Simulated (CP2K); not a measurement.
# SiHBrCl (SMILES Cl[SiH]Br): PM6

What is the energy difference between two shapes of SiHBrCl at PM6? 

The results are computed with CP2K 2026.2.

4 further runs of the same task are left out: 4 set aside as unsound or not needed.

## (1) The structure to begin with

The species is SiHBrCl (4 atoms), meant as a doublet with charge 0. SMILES: `Cl[SiH]Br`. The shape is that of a GFN2-xTB optimisation.

Bond lengths: Cl1–Si2 2.020 Å, Si2–Br3 2.226 Å, Si2–H4 1.451 Å. Angles: Cl1–Si2–Br3 110.5°, Cl1–Si2–H4 111.8°, Br3–Si2–H4 105.1°.

## (2) Energy and forces at PM6

Input file molecule.xyz:

```xyz
4

Cl    -1.777020    -0.195380    -0.658880
Si    -0.132290     0.228100     0.435140
Br     1.345300    -1.430380     0.292250
H      0.564010     1.397660    -0.068510
```

Input file mol.inp:

```
&GLOBAL
 PROJECT_NAME mol
 RUN_TYPE ENERGY_FORCE
 PRINT_LEVEL MEDIUM
&END

&FORCE_EVAL
 METHOD Quickstep
 &DFT
  MULTIPLICITY 2
  LSD T
  &QS
   METHOD PM6
   EPS_DEFAULT 1.0E-10
   &SE
    &COULOMB
     CUTOFF [angstrom] 50
     RC_RANGE [angstrom] 0
    &END
    &EXCHANGE
     CUTOFF [angstrom] 50
     RC_RANGE [angstrom] 0
    &END
   &END
  &END
  # no periodic images
  &POISSON
   PERIODIC NONE
   POISSON_SOLVER ANALYTIC
  &END
  &SCF
   SCF_GUESS ATOMIC
   EPS_SCF 1.0E-06
   MAX_SCF 80
   ADDED_MOS 8
   &DIAGONALIZATION
    ALGORITHM STANDARD
   &END
   &MIXING
    METHOD DIRECT_P_MIXING
    ALPHA 0.4
   &END
  &END
  &PRINT
   &MOMENTS
    PERIODIC F
    REFERENCE COM
    MAX_MOMENT 1
   &END
   &MO ON
    ENERGIES T
    OCCUPATION_NUMBERS T
    NDIGITS 6
    &EACH
     QS_SCF 0
    &END
    ADD_LAST NUMERIC
   &END
   &HIRSHFELD OFF
   &END
  &END
 &END
 # structure
 &SUBSYS
  # box in angstrom
  &CELL
   ABC 19.1 18.8 17.1
   PERIODIC NONE
  &END
  &TOPOLOGY
   COORD_FILE_NAME molecule.xyz
   COORD_FILE_FORMAT XYZ
   &CENTER_COORDINATES
   &END
  &END
 &END
 &PRINT
  &FORCES ON
  &END
 &END
&END
```

Launch:

```sh
$ OMP_NUM_THREADS=1 cp2k.psmp mol.inp > mol.out
```

The program printed:

```text
CP2K| version string:                                       CP2K version 2026.2
[...]
 GLOBAL| Method name                                                        CP2K
[...]
 GLOBAL| Run type                                                   ENERGY_FORCE
[...]
                             - Atoms:                                          4
[...]
                             - Spherical basis functions:                     28
[...]
 Number of electrons:                                                         10
[...]
     1 P_Mix/Diag. 0.40E+00    0.0     0.44127804       -19.0530239663 -1.91E+01
[...]
    22 DIIS/Diag.  0.13E-06    0.0     0.00000097       -20.9370141394 -3.12E-12
  *** SCF run converged in    22 steps ***
  Core-core repulsion energy [eV]:                            549.29730356594530
  Core Hamiltonian energy [eV]:                              -884.87343836665013
  Two-electron integral energy [eV]:                         -468.29798751311108
  Electronic energy [eV]:                                   -1119.02243212320559
  Total energy [eV]:                                         -569.72512855726040
  Atomic reference energy [eV]:                               568.92178110396992
  Heat of formation [kcal/mol]:                               -18.52563384002159
[...]
 SE_DIPOLE| Moment [Debye]         -0.05746517      -1.61556387      -0.58031165
 SE_DIPOLE| Derivative [a.u.]       0.00000000       0.00000000       0.00000000
 ENERGY| Total FORCE_EVAL ( QS ) energy [hartree]            -20.937014139394883
 FORCES| Atomic forces [hartree/bohr]
 FORCES|   Atom     x               y               z               |f|
 FORCES|      1 -1.48983155E-02  1.85421999E-03 -3.23244177E-03   1.53572984E-02
 FORCES|      2  1.40680322E-02 -1.61971507E-02 -4.29560136E-03   2.18794290E-02
 FORCES|      3 -8.19906637E-04  3.40660486E-03  6.43443461E-03   7.32660579E-03
 FORCES|      4  1.65018990E-03  1.09363259E-02  1.09360852E-03   1.11140600E-02
 FORCES| Sum    -1.11022302E-16 -5.55111512E-17 -3.81639165E-17
 FORCES| Total atomic force                                       1.29861172E-16
[...]
```

Wall time 0.46 s (1 thread of Arm Neoverse N1, shared host); peak memory 0.14 GiB.

## (3) The distorted shape at the same level

Input file molecule.xyz:

```xyz
4

Cl    -1.809245    -0.215414    -0.642477
Si    -0.128754     0.222072     0.442545
Br     1.363415    -1.408885     0.306336
H      0.562320     1.423611    -0.067273
```

Input file calc.inp:

```
&FORCE_EVAL
   METHOD QS
   &DFT
      MULTIPLICITY 2
      UKS T
      &QS
         METHOD PM6
         EPS_DEFAULT 1.0E-10
         &SE
            &COULOMB
               CUTOFF [angstrom] 50
               RC_RANGE [angstrom] 0
            &END COULOMB
            &EXCHANGE
               CUTOFF [angstrom] 50
               RC_RANGE [angstrom] 0
            &END EXCHANGE
         &END SE
      &END QS
      &POISSON
         PERIODIC NONE
         POISSON_SOLVER ANALYTIC
      &END POISSON
      &SCF
         SCF_GUESS ATOMIC
         EPS_SCF 1.0E-06
         MAX_SCF 80
         ADDED_MOS 8
         &DIAGONALIZATION
            ALGORITHM STANDARD
         &END DIAGONALIZATION
         &MIXING
            METHOD DIRECT_P_MIXING
            ALPHA 0.4
         &END MIXING
      &END SCF
      &PRINT
         &MOMENTS
            PERIODIC F
            REFERENCE COM
            MAX_MOMENT 1
         &END MOMENTS
         &MO ON
            ENERGIES T
            OCCUPATION_NUMBERS T
            NDIGITS 6
            &EACH
               QS_SCF 0
            &END EACH
            ADD_LAST NUMERIC
         &END MO
         &HIRSHFELD OFF
         &END HIRSHFELD
      &END PRINT
   &END DFT
   &SUBSYS
      &CELL
         ABC 19.2 18.8 17.1
         PERIODIC NONE
      &END CELL
      &TOPOLOGY
         COORD_FILE_NAME molecule.xyz
         COORD_FILE_FORMAT XYZ
         &CENTER_COORDINATES
         &END CENTER_COORDINATES
      &END TOPOLOGY
   &END SUBSYS
   &PRINT
      &FORCES ON
      &END FORCES
   &END PRINT
&END FORCE_EVAL

&GLOBAL
   PROJECT calc
   RUN_TYPE ENERGY_FORCE
   PRINT_LEVEL MEDIUM
&END GLOBAL
```

Launch:

```sh
$ OMP_NUM_THREADS=1 cp2k.psmp -i calc.inp > calc.out 2>&1
```

The program printed:

```text
CP2K| version string:                                       CP2K version 2026.2
[...]
 GLOBAL| Method name                                                        CP2K
[...]
 GLOBAL| Run type                                                   ENERGY_FORCE
[...]
                             - Atoms:                                          4
[...]
                             - Spherical basis functions:                     28
[...]
 Number of electrons:                                                         10
[...]
     1 P_Mix/Diag. 0.40E+00    0.0     0.44386493       -19.0667790870 -1.91E+01
[...]
    22 DIIS/Diag.  0.13E-06    0.0     0.00000096       -20.9383497497 -2.74E-12
  *** SCF run converged in    22 steps ***
  Core-core repulsion energy [eV]:                            546.25676474190209
  Core Hamiltonian energy [eV]:                              -884.86332367150533
  Two-electron integral energy [eV]:                         -462.30982686367020
  Electronic energy [eV]:                                   -1116.01823710334043
  Total energy [eV]:                                         -569.76147236143822
  Atomic reference energy [eV]:                               568.92178110396992
  Heat of formation [kcal/mol]:                               -19.36374194106189
[...]
 SE_DIPOLE| Moment [Debye]         -0.24489111      -1.58880881      -0.61049224
 SE_DIPOLE| Derivative [a.u.]       0.00000000       0.00000000       0.00000000
 ENERGY| Total FORCE_EVAL ( QS ) energy [hartree]            -20.938349749681130
 FORCES| Atomic forces [hartree/bohr]
 FORCES|   Atom     x               y               z               |f|
 FORCES|      1 -7.79135211E-03  3.39687918E-03  6.62474006E-04   8.52542243E-03
 FORCES|      2  1.06136319E-02 -1.04539153E-02 -9.52875555E-03   1.76841938E-02
 FORCES|      3 -3.85398095E-04  2.42240223E-03  5.91064170E-03   6.39939447E-03
 FORCES|      4 -2.43688171E-03  4.63463393E-03  2.95563984E-03   6.01282221E-03
 FORCES| Sum    -2.91433544E-16  0.00000000E+00  5.20417043E-17
 FORCES| Total atomic force                                       2.96043662E-16
[...]
```

Wall time 0.46 s (1 thread of Arm Neoverse N1, shared host); peak memory 0.14 GiB.

## (4) Summary of results

At PM6:

| quantity | value |
| --- | --- |
| first shape: total energy | -20.93701 Eh |
| first shape: dipole moment | 1.72 D |
| first shape: HOMO energy (highest over α and β) | -7.76 eV |
| first shape: LUMO energy (lowest over α and β) | -1.95 eV |
| first shape: heat of formation at this unrelaxed shape | -18.5 kcal/mol |
| first shape: largest force on an atom | 1.125 eV/Å |
| distorted shape: total energy | -20.93835 Eh |
| distorted shape: dipole moment | 1.72 D |
| distorted shape: HOMO energy (highest over α and β) | -7.78 eV |
| distorted shape: LUMO energy (lowest over α and β) | -1.98 eV |
| distorted shape: heat of formation at this unrelaxed shape | -19.4 kcal/mol |
| distorted shape: largest force on an atom | 0.909 eV/Å |
| energy change with the atoms displaced | -0.036 eV |

With the atoms displaced the energy falls by 0.04 eV (3.5 kJ/mol). The first shape isn't relaxed at this level, so the change isn't measured from a minimum. The largest force (first shape) is 1.13 eV/Å: the shape isn't a stationary point for this species at this level.
